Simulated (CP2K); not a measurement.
The system is Ta2C.

```
Ta C
1.0
     3.10590    0.00000    0.00000
    -1.55295    2.68979    0.00000
     0.00000    0.00000    4.94640
Ta C
2 1
Cartesian
  1.5530 0.8966 3.6999
  0.0000 1.7932 1.2465
  0.0000 0.0000 0.0000
```

Base run:

* Program: CP2K 2026.2
* Functional: SCAN
* Potentials or basis: POTENTIAL_UZH Ta GTH-SCAN-q13, C GTH-SCAN-q4; TZVP-MOLOPT-SCAN-GTH basis
* Density cutoff: 9184 eV
* k mesh: 10 × 10 × 6
* Occupations: fermi-dirac, width 0.1 eV
* Spin: no spin polarisation

Its results: band gap on the k mesh none (metal or under the smearing width); pressure -3.6 GPa; largest force 0.133 eV/Å.

Problem. The run is repeated on the same cell with these changes: functional from SCAN to TASK; occupations from fermi-dirac, width 0.1 eV to fermi-dirac, width 0.01 eV. What comes out?

Solution. Band gap on the k mesh none (metal or under the smearing width); pressure 1.8 GPa; largest force 0.309 eV/Å.

Caveats: spin-orbit coupling is left out, which moves the levels of the heavy elements; the basis of atomic orbitals isn't converged, which shifts pressures, moduli and gaps; the potentials were made for another functional, which shifts forces and pressure (some runs).

Wall time of the runs with 3 atoms in the input: TASK band structure, 7.1 min; SCAN band structure, 8 min. They ran on one thread of Arm Neoverse V2. Launch command: `OMP_NUM_THREADS=1 cp2k.psmp -i ta2c_bands.inp -o ta2c_bands.out`. This isn't a like-for-like benchmark. The hosts were shared with other jobs, which can slow a run.
